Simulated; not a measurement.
Born–Oppenheimer molecular dynamics of a periodic cell of 21 atoms, Sr6Ag6As6HCO (surface SrAgAs(111), adsorbate HCO). It goes on from the last frame of an earlier run, with new velocities.

All numbers below come from an electronic-structure code, DFT PBE-D3(BJ), scalar-relativistic, plane waves, PAW. Settings: accuracy low, cutoff 420 eV, k mesh 2x1x1, fermi-dirac smearing 0.1 eV, no spin polarisation.

| Property | Result |
| --- | --- |
| ensemble | NVT, Langevin thermostat |
| time step | 0.75 fs |
| steps asked | 100 |
| set temperature | 450 K |
| friction | 0.05 /fs |
| atoms held | 1, 2, 4, 6 |
| seed | 835818 |

First frame:

```xyz
21
Lattice="7.8595 0.0000 0.0000 -3.9298 8.6904 0.0000 0.0000 0.0000 17.0229" Properties=species:S:1:pos:R:3
Sr 3.930 4.641 2.095
Sr 0.000 0.000 1.000
Ag 6.862 2.830 2.621
Ag 1.310 6.666 1.548
As 1.409 2.598 2.589
As -1.310 6.666 1.548
Sr 0.179 5.179 4.358
Sr 3.921 0.479 3.235
Ag 2.618 3.260 5.073
Ag -2.440 6.935 3.864
As 5.210 3.176 4.552
As 2.784 7.261 3.666
Sr 4.528 5.678 6.635
Sr 0.299 0.850 4.972
Ag -1.866 2.044 6.649
Ag 1.373 8.213 5.822
As 0.888 3.162 7.090
As -1.251 7.961 5.979
C -0.311 4.636 7.266
H 0.025 5.697 7.266
O -1.516 4.506 7.672
```

(1) What does the run give?

(2) What happens to the structure?

(3) How do temperature and energy run in time?

Results:

(1) The run went to its last step.

- steps done: 100
- time covered: 75 fs
- mean temperature over the second half: 460 K
- spread of the potential energy over the second half: 4.2 meV per atom
- mean potential energy of the second half above the start: 12.5 meV per atom

A run of 0.075 ps of so small a system gives no equilibrium averages. Limits of this set-up: coarse k mesh, thin slab, slab without dipole correction, odd electron count without spin, open-shell adsorbate without spin, low accuracy level.

(2) Mean squared displacements from the first frame to the last: Sr 0.01 Å², Ag 0.01 Å², As 0.02 Å², C 0.15 Å², H 0.23 Å², O 0.14 Å². Another seed would give other details.

(3) 
```json
{"time (fs)": "0.0", "T (K)": "450", "potential energy less start (eV)": "0.000"}
{"time (fs)": "6.0", "T (K)": "403", "potential energy less start (eV)": "0.040"}
{"time (fs)": "12.0", "T (K)": "363", "potential energy less start (eV)": "0.196"}
{"time (fs)": "18.0", "T (K)": "385", "potential energy less start (eV)": "0.115"}
{"time (fs)": "24.0", "T (K)": "308", "potential energy less start (eV)": "0.266"}
{"time (fs)": "30.0", "T (K)": "378", "potential energy less start (eV)": "0.228"}
{"time (fs)": "36.0", "T (K)": "354", "potential energy less start (eV)": "0.295"}
{"time (fs)": "42.0", "T (K)": "441", "potential energy less start (eV)": "0.217"}
{"time (fs)": "48.0", "T (K)": "440", "potential energy less start (eV)": "0.176"}
{"time (fs)": "54.0", "T (K)": "513", "potential energy less start (eV)": "0.189"}
{"time (fs)": "60.0", "T (K)": "496", "potential energy less start (eV)": "0.305"}
{"time (fs)": "66.0", "T (K)": "515", "potential energy less start (eV)": "0.281"}
{"time (fs)": "72.0", "T (K)": "468", "potential energy less start (eV)": "0.353"}
```

Time of the run: 15 min on 2 threads of Arm Neoverse V2 (shared host), peak memory 2.2 GiB.
